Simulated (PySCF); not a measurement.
# C₂H₂N₂V (+2): ligand-field states

What do calculations give for the ligand-field states of C₂H₂N₂V (+2)?

Computed with PySCF 2.14.0 and routines of our own; the level stands in each step. Atoms count from 0.

## 1. The starting structure

7 atoms, charge 2, states of the metal's open shell are computed; geometry from: model geometry, bond lengths from ionic radii.

## 2. Ligand-field states: state-averaged CASSCF

What the job is given:

```
{"job": {"kind": "lf", "basis": {"metal": "x2c-TZVPall", "ligand": "x2c-SVPall"}, "nevpt": true}, "charge": 2, "metal": "V", "open_shell": "d3"}
V      0.000000     0.000000     0.000000
N      0.000000     0.000000     1.970000
C      0.000000     0.000000     3.120000
H      0.000000     0.000000     4.200000
N      0.000000     0.000000    -1.970000
C      0.000000     0.000000    -3.120000
H      0.000000     0.000000    -4.200000
```

Level: state-averaged CASSCF of the metal d shell, SC-NEVPT2 on the averaged canonical orbitals, state-interaction spin-orbit coupling.

The run is started by

```bash
$ OMP_NUM_THREADS=1 python lf_run.py task.json out
```

This one command runs all jobs of the session in turn.

The program printed, cut to the lines that bear on the results:

```text
basis functions 114, electrons 49, active (3e, 5o)
stage 1: DIIS on the effective Fock matrix, level shift 0.30
cycle   1  E = -1131.0879166126  dE = -1.131e+03  max|g| = 1.649e+00
cycle   2  E = -1132.1007308839  dE = -1.013e+00  max|g| = 1.479e+00
cycle   3  E = -1131.4190113592  dE =  6.817e-01  max|g| = 1.653e+00
cycle   4  E = -1133.0519751152  dE = -1.633e+00  max|g| = 4.280e-01
cycle   5  E = -1133.2197977198  dE = -1.678e-01  max|g| = 1.367e-01
cycle   6  E = -1133.2372071641  dE = -1.741e-02  max|g| = 7.512e-02
cycle   7  E = -1133.2474238405  dE = -1.022e-02  max|g| = 2.158e-02
cycle   8  E = -1133.2487664817  dE = -1.343e-03  max|g| = 1.340e-02
cycle   9  E = -1133.2491624782  dE = -3.960e-04  max|g| = 6.433e-03
cycle  10  E = -1133.2492702599  dE = -1.078e-04  max|g| = 3.630e-03
[... 10 cycles left out ...]
cycle  21  E = -1133.2493340124  dE = -1.654e-09  max|g| = 6.281e-05
cycle  22  E = -1133.2493340134  dE = -9.259e-10  max|g| = 4.827e-05
cycle  23  E = -1133.2493340139  dE = -5.650e-10  max|g| = 4.210e-05
cycle  24  E = -1133.2493340143  dE = -3.972e-10  max|g| = 3.455e-05
cycle  25  E = -1133.2493340146  dE = -2.753e-10  max|g| = 2.808e-05
cycle  26  E = -1133.2493340148  dE = -1.778e-10  max|g| = 2.294e-05
cycle  27  E = -1133.2493340149  dE = -1.214e-10  max|g| = 1.865e-05
cycle  28  E = -1133.2493340150  dE = -8.458e-11  max|g| = 1.498e-05
cycle  29  E = -1133.2493340150  dE = -5.457e-11  max|g| = 1.199e-05
cycle  30  E = -1133.2493340151  dE = -3.638e-11  max|g| = 9.516e-06
converged average energy = -1133.2493340151

 mult deg   label        CASSCF/cm-1   NEVPT2/cm-1
   4   2   4Deltag             0.0           0.0
   4   2   4Pig             1373.6        1121.2
   4   1   4Sigmag-         4605.4        3813.9
   4   2   4Phig            5838.8        4856.0
   4   2   4Pig            14978.7       12259.3
   2   2   2Deltag         14795.1       12893.8
   2   2   2Gammag         14873.3       13014.0
   2   2   2Phig           15350.3       13383.4
   2   2   2Pig            15560.2       13615.7
   2   1   2Sigmag+        16156.2       13976.1
   2   2   2Hg             15260.5       14271.0
   2   2   2Pig            17365.6       14662.0
   2   1   2Sigmag-        19688.0       16764.0
   4   1   4Sigmag-        20985.6       17168.1
   2   2   2Deltag         20236.8       17311.9
   2   2   2Gammag         20891.4       18827.8
   2   1   2Sigmag+        23042.1       18949.1
   2   2   2Pig            22624.0       19754.1
   2   2   2Phig           22243.2       19871.7
   2   1   2Sigmag-        23082.5       20124.0
   2   2   2Pig            25388.7       21230.1
   2   2   2Deltag         26517.9       22525.5
   2   2   2Phig           33653.3       28684.7
   2   2   2Pig            34959.6       29576.0
   2   2   2Deltag         34900.9       29628.9
   2   1   2Sigmag-        35369.5       30033.3
   2   2   2Deltag         48854.4       40467.4
   2   2   2Pig            54375.5       45337.0
   2   1   2Sigmag+        55451.6       46465.7

spin-orbit levels / cm-1
      0.00  x2  4Deltag 0.99
    102.73  x2  4Deltag 0.98
    218.19  x2  4Deltag 0.99
    346.70  x2  4Deltag 1.00
   1211.29  x2  4Pig 1.00
   1279.76  x2  4Pig 0.98
   1341.69  x2  4Pig 0.98
   1403.54  x2  4Pig 0.99
   4004.54  x2  4Sigmag- 1.00
   4012.52  x2  4Sigmag- 0.99
   4789.78  x2  4Phig 1.00
   4959.06  x2  4Phig 1.00
   5123.94  x2  4Phig 1.00
   5284.74  x2  4Phig 1.00
  12347.56  x2  4Pig 1.00
  12400.08  x2  4Pig 0.99
  12459.62  x2  4Pig 1.00
  12524.94  x2  4Pig 1.00
  13010.64  x2  2Deltag 0.95 2Phig 0.04
  13046.83  x2  2Gammag 1.00
  13100.58  x2  2Deltag 0.97
  13316.71  x2  2Gammag 0.96 2Hg 0.04
  13556.25  x2  2Phig 1.00
  13599.85  x2  2Phig 0.95 2Deltag 0.04
  13752.20  x2  2Pig 0.97
  13811.17  x2  2Pig 0.91 2Sigmag+ 0.09
  14175.90  x2  2Sigmag+ 0.88 2Pig 0.07 2Pig 0.04
  14413.34  x2  2Hg 0.96 2Gammag 0.04
  14540.23  x2  2Hg 1.00
  14695.63  x2  2Pig 0.95
```

It took 11 s on 1 thread of Arm Neoverse N1, shared host; peak memory 0.29 GiB.

Key values:

```csv
quantity,value
spin-orbit constant ζ,161 cm⁻¹
```

Powder susceptibility:

```csv
T (K),χT (cm³ K/mol),μ(eff)
2,0.140,1.06
5,0.167,1.15
10,0.210,1.30
20,0.297,1.54
30,0.384,1.75
50,0.544,2.09
75,0.722,2.40
100,0.882,2.65
150,1.154,3.04
200,1.368,3.31
250,1.536,3.50
300,1.671,3.66
```

## 3. Ligand-field states: state-averaged CASSCF (bond angle at 170°)

What the job is given:

```
{"job": {"kind": "lf", "basis": {"metal": "x2c-TZVPall", "ligand": "x2c-SVPall"}, "nevpt": true, "reuse": true}, "charge": 2, "metal": "V", "open_shell": "d3"}
V      0.000000     0.000000     0.000000
N      0.171697     0.000000     1.962504
C      0.271926     0.000000     3.108127
H      0.366054     0.000000     4.184018
N      0.171697     0.000000    -1.962504
C      0.271926     0.000000    -3.108127
H      0.366054     0.000000    -4.184018
```

Method: state-averaged CASSCF of the metal d shell, SC-NEVPT2 on the averaged canonical orbitals, state-interaction spin-orbit coupling.

The program printed:

```text
basis functions 114, electrons 49, active (3e, 5o)
start from the orbitals of the previous structure
stage 1: DIIS on the effective Fock matrix, level shift 0.30
cycle   1  E = -1130.9844828445  dE = -1.131e+03  max|g| = 2.440e+00
cycle   2  E = -1133.0271080147  dE = -2.043e+00  max|g| = 7.092e-01
cycle   3  E = -1133.2200794106  dE = -1.930e-01  max|g| = 2.202e-01
cycle   4  E = -1133.2446731545  dE = -2.459e-02  max|g| = 6.586e-02
cycle   5  E = -1133.2481530356  dE = -3.480e-03  max|g| = 2.843e-02
cycle   6  E = -1133.2487729783  dE = -6.199e-04  max|g| = 1.221e-02
cycle   7  E = -1133.2489768614  dE = -2.039e-04  max|g| = 7.068e-03
cycle   8  E = -1133.2490267789  dE = -4.992e-05  max|g| = 3.697e-03
cycle   9  E = -1133.2490385964  dE = -1.182e-05  max|g| = 1.986e-03
cycle  10  E = -1133.2490418537  dE = -3.257e-06  max|g| = 1.051e-03
cycle  11  E = -1133.2490426648  dE = -8.111e-07  max|g| = 5.600e-04
cycle  12  E = -1133.2490429128  dE = -2.480e-07  max|g| = 3.051e-04
cycle  13  E = -1133.2490429668  dE = -5.404e-08  max|g| = 1.881e-04
cycle  14  E = -1133.2490429877  dE = -2.086e-08  max|g| = 1.222e-04
cycle  15  E = -1133.2490429945  dE = -6.808e-09  max|g| = 9.239e-05
cycle  16  E = -1133.2490429974  dE = -2.888e-09  max|g| = 6.841e-05
cycle  17  E = -1133.2490429988  dE = -1.447e-09  max|g| = 5.212e-05
cycle  18  E = -1133.2490429996  dE = -7.706e-10  max|g| = 3.682e-05
cycle  19  E = -1133.2490430000  dE = -3.943e-10  max|g| = 2.655e-05
cycle  20  E = -1133.2490430002  dE = -1.860e-10  max|g| = 1.793e-05
cycle  21  E = -1133.2490430003  dE = -8.095e-11  max|g| = 1.305e-05
cycle  22  E = -1133.2490430003  dE = -4.115e-11  max|g| = 8.980e-06
converged average energy = -1133.2490430003

 mult deg   label        CASSCF/cm-1   NEVPT2/cm-1
   4   1   4A1                 0.0           0.0
   4   1   4B2                 0.2           0.4
   4   1   4B1              1141.9         884.8
   4   1   4A2              1346.9        1095.4
   4   1   4B2              4320.9        3535.6
   4   1   4B1              5627.1        4656.4
   4   1   4A2              5627.2        4656.5
   4   1   4B1             14787.7       12071.0
   4   1   4A2             14827.2       12113.5
   2   1   2B2             14738.4       12839.8
   2   1   2A1             14738.2       12839.8
   2   1   2B2             14831.2       12967.7
   2   1   2A1             14831.1       12967.7
   2   1   2A2             15493.3       13527.9
   2   1   2B1             15498.0       13566.2
   2   1   2A2             15087.4       13703.9
   2   1   2B1             15087.4       13704.0
   2   1   2A2             15300.9       13717.9
   2   1   2B1             15301.0       13718.0
   2   1   2A1             16084.1       13919.1
   2   1   2B1             17236.6       14516.9
   2   1   2A2             17291.5       14602.9
   2   1   2B2             19609.9       16679.2
   4   1   4B2             20843.0       17043.6
   2   1   2A1             20182.2       17261.7
   2   1   2B2             20203.9       17281.7
   2   1   2B2             20619.1       18560.6
   2   1   2A1             20619.0       18560.9
   2   1   2A1             22806.7       18709.0
   2   1   2B1             22465.1       19629.6
   2   1   2B1             22030.2       19649.5
   2   1   2A2             22032.1       19655.8
   2   1   2A2             22508.5       19689.9
   2   1   2B2             22888.9       19953.2
   2   1   2A2             25166.9       21011.9
   2   1   2B1             25203.3       21058.7
   2   1   2B2             26176.8       22217.9
   2   1   2A1             26177.1       22218.4
   2   1   2B1             33481.8       28515.7
   2   1   2A2             33481.8       28515.8
   2   1   2B1             34825.7       29458.5
   2   1   2A1             34752.5       29494.8
   2   1   2B2             34753.4       29496.4
   2   1   2A2             34869.0       29509.0
   2   1   2B2             35222.4       29898.3
   2   1   2A1             48720.7       40333.4
   2   1   2B2             48722.1       40335.3
   2   1   2A2             54100.7       45068.0
   2   1   2B1             54251.1       45229.3
   2   1   2A1             55314.1       46336.5

spin-orbit levels / cm-1
      0.00  x2  4A1 0.49 4B2 0.49
    101.87  x2  4A1 0.49 4B2 0.49
    217.79  x2  4B2 0.49 4A1 0.49
    348.64  x2  4B2 0.50 4A1 0.50
   1035.88  x2  4B1 0.86 4A2 0.13
   1076.25  x2  4B1 0.95
   1290.02  x2  4A2 0.95
   1322.00  x2  4A2 0.86 4B1 0.13
   3728.59  x2  4B2 1.00
   3737.28  x2  4B2 0.99
   4592.38  x2  4B1 0.50 4A2 0.50
   4761.63  x2  4B1 0.50 4A2 0.50
   4926.38  x2  4A2 0.50 4B1 0.50
   5086.97  x2  4A2 0.50 4B1 0.50
  12180.05  x2  4B1 0.62 4A2 0.38
  12228.39  x2  4B1 0.78 4A2 0.21
  12301.17  x2  4A2 0.78 4B1 0.21
  12362.29  x2  4A2 0.62 4B1 0.38
  12968.67  x2  2A1 0.49 2B2 0.49
  13001.06  x2  2A1 0.46 2B2 0.46 2B2 0.04
  13050.53  x2  2B2 0.45 2A1 0.45 2A1 0.04
  13233.28  x2  2B2 0.44 2A1 0.44 2A2 0.04
  13683.13  x2  2A2 0.74 2B1 0.23
  13747.78  x2  2B1 0.70 2A2 0.21 2A1 0.08
  13885.52  x2  2B1 0.26 2A2 0.26 2A2 0.24
  13889.97  x2  2B1 0.35 2A2 0.34 2A2 0.10
  13920.30  x2  2B1 0.38 2A2 0.38 2B1 0.11
  13981.05  x2  2B1 0.26 2A2 0.26 2B1 0.24
  14119.08  x2  2A1 0.88 2B1 0.04
  14591.67  x2  2B1 0.58 2A2 0.36 2A1 0.03
```

Wall time 7 s (1 thread of Arm Neoverse N1, shared host); peak memory 0.29 GiB.

Warnings kept with the result: spin Hamiltonian not valid, low-lying orbital states.

In short:

```csv
quantity,value
spin-orbit constant ζ,161 cm⁻¹
```

Powder susceptibility:

```csv
T (K),χT (cm³ K/mol),μ(eff)
2,0.140,1.06
20,0.295,1.54
100,0.871,2.64
300,1.664,3.65
```

## 4. Ligand-field states: state-averaged CASSCF (bond angle at 160°)

What the job is given:

```
{"job": {"kind": "lf", "basis": {"metal": "x2c-TZVPall", "ligand": "x2c-SVPall"}, "nevpt": true, "reuse": true}, "charge": 2, "metal": "V", "open_shell": "d3"}
V      0.000000     0.000000     0.000000
N      0.342087     0.000000     1.940071
C      0.541782     0.000000     3.072600
H      0.729322     0.000000     4.136193
N      0.342087     0.000000    -1.940071
C      0.541782     0.000000    -3.072600
H      0.729322     0.000000    -4.136193
```

With the program's defaults for keys left out, this is: state-averaged CASSCF of the metal d shell, SC-NEVPT2 on the averaged canonical orbitals, state-interaction spin-orbit coupling.

The program printed:

```text
basis functions 114, electrons 49, active (3e, 5o)
start from the orbitals of the previous structure
stage 1: DIIS on the effective Fock matrix, level shift 0.30
cycle   1  E = -1131.1485616405  dE = -1.131e+03  max|g| = 1.670e+00
cycle   2  E = -1133.0351346807  dE = -1.887e+00  max|g| = 5.244e-01
cycle   3  E = -1133.2195285016  dE = -1.844e-01  max|g| = 1.870e-01
cycle   4  E = -1133.2438860371  dE = -2.436e-02  max|g| = 7.422e-02
cycle   5  E = -1133.2473982530  dE = -3.512e-03  max|g| = 3.199e-02
cycle   6  E = -1133.2480162192  dE = -6.180e-04  max|g| = 1.377e-02
cycle   7  E = -1133.2482162975  dE = -2.001e-04  max|g| = 7.319e-03
cycle   8  E = -1133.2482682883  dE = -5.199e-05  max|g| = 3.746e-03
cycle   9  E = -1133.2482795259  dE = -1.124e-05  max|g| = 1.996e-03
cycle  10  E = -1133.2482824632  dE = -2.937e-06  max|g| = 1.014e-03
cycle  11  E = -1133.2482833541  dE = -8.908e-07  max|g| = 4.498e-04
cycle  12  E = -1133.2482835584  dE = -2.044e-07  max|g| = 2.238e-04
cycle  13  E = -1133.2482835993  dE = -4.090e-08  max|g| = 1.282e-04
cycle  14  E = -1133.2482836102  dE = -1.085e-08  max|g| = 8.493e-05
cycle  15  E = -1133.2482836137  dE = -3.510e-09  max|g| = 4.585e-05
cycle  16  E = -1133.2482836149  dE = -1.220e-09  max|g| = 3.531e-05
cycle  17  E = -1133.2482836154  dE = -4.675e-10  max|g| = 2.201e-05
cycle  18  E = -1133.2482836156  dE = -1.737e-10  max|g| = 1.412e-05
cycle  19  E = -1133.2482836156  dE = -6.958e-11  max|g| = 8.566e-06
converged average energy = -1133.2482836156

 mult deg   label        CASSCF/cm-1   NEVPT2/cm-1
   4   1   4A1                 0.0           0.0
   4   1   4B2                 2.9           2.8
   4   1   4B1               461.1         184.1
   4   1   4A2              1240.2         984.7
   4   1   4B2              3492.4        2721.6
   4   1   4B1              5012.0        4074.6
   4   1   4A2              5019.2        4085.0
   4   1   4B1             14245.3       11538.1
   4   1   4A2             14411.9       11718.6
   2   1   2A1             14560.4       12654.8
   2   1   2B2             14562.2       12657.1
   2   1   2A1             14651.6       12770.0
   2   1   2B2             14654.5       12774.1
   2   1   2A2             14461.9       12890.8
   2   1   2B1             14462.4       12892.6
   2   1   2A2             15207.2       13246.9
   2   1   2B1             15256.7       13556.8
   2   1   2B1             15286.6       13633.1
   2   1   2A1             15786.5       13645.8
   2   1   2A2             15285.0       13756.6
   2   1   2B1             16903.8       14155.4
   2   1   2A2             17103.3       14474.1
   2   1   2B2             19187.0       16248.7
   4   1   4B2             20424.7       16680.0
   2   1   2A1             20211.2       17480.9
   2   1   2B2             20366.5       17505.1
   2   1   2A1             19757.4       17561.3
   2   1   2B2             19804.2       17686.4
   2   1   2A1             22142.1       18034.0
   2   1   2B1             21308.6       18877.4
   2   1   2A2             21354.4       18971.4
   2   1   2B1             22115.6       19396.9
   2   1   2B2             22331.8       19479.0
   2   1   2A2             22268.1       19598.0
   2   1   2A2             24528.0       20382.4
   2   1   2B1             24663.3       20566.7
   2   1   2B2             25189.3       21336.8
   2   1   2A1             25193.4       21342.2
   2   1   2B1             32995.9       28038.7
   2   1   2A2             32996.6       28040.1
   2   1   2A1             34311.0       29089.3
   2   1   2B2             34325.3       29109.8
   2   1   2B1             34439.4       29121.7
   2   1   2A2             34613.4       29325.2
   2   1   2B2             34800.6       29513.4
   2   1   2A1             48335.1       39950.2
   2   1   2B2             48356.9       39978.7
   2   1   2A2             53322.7       44307.3
   2   1   2B1             53891.0       44918.8
   2   1   2A1             54947.1       46005.3

spin-orbit levels / cm-1
      0.00  x2  4A1 0.46 4B2 0.44 4B1 0.09
    100.25  x2  4A1 0.48 4B2 0.43 4B1 0.07
    203.64  x2  4B2 0.43 4A1 0.37 4B1 0.20
    370.60  x2  4B2 0.51 4A1 0.48
    415.63  x2  4B1 0.78 4B2 0.13 4A1 0.06
    446.74  x2  4B1 0.82 4A1 0.14
   1192.68  x2  4A2 0.97
   1208.80  x2  4A2 0.97
   2938.08  x2  4B2 0.99
   2950.37  x2  4B2 0.99
   4039.17  x2  4B1 0.51 4A2 0.49
   4207.41  x2  4B1 0.53 4A2 0.47
   4371.44  x2  4A2 0.53 4B1 0.47
   4530.75  x2  4A2 0.51 4B1 0.49
  11702.69  x2  4B1 0.86 4A2 0.14
  11728.78  x2  4B1 0.97
  11916.96  x2  4A2 0.97
  11955.70  x2  4A2 0.86 4B1 0.14
  12780.83  x2  2A1 0.43 2B2 0.42 2A2 0.08
  12816.30  x2  2A1 0.35 2B2 0.33 2B2 0.16
  12903.86  x2  2B2 0.34 2A1 0.32 2B2 0.17
  12950.69  x2  2A1 0.27 2B2 0.26 2A2 0.19
  13125.22  x2  2A2 0.50 2B1 0.49
  13242.93  x2  2B1 0.25 2A2 0.23 2A1 0.20
  13448.94  x2  2A2 0.93
  13718.69  x2  2B1 0.53 2A1 0.34 2B1 0.12
  13821.01  x2  2B1 0.44 2B1 0.35 2A1 0.13
  13928.23  x2  2A1 0.44 2B1 0.41 2A2 0.06
  13985.71  x2  2A2 0.87 2A1 0.05 2B1 0.04
  14313.62  x2  2B1 0.79 2A2 0.15
```

Run time: 6.7 s. Hardware: 1 thread of Arm Neoverse N1, shared host; peak memory 0.29 GiB.

Warnings kept with the result: spin Hamiltonian not valid, low-lying orbital states.

In short:

```csv
quantity,value
spin-orbit constant ζ,161 cm⁻¹
```

Powder susceptibility:

```csv
T (K),χT (cm³ K/mol),μ(eff)
2,0.224,1.34
20,0.321,1.60
100,0.776,2.49
300,1.635,3.62
```

[end of part 1 of 2]
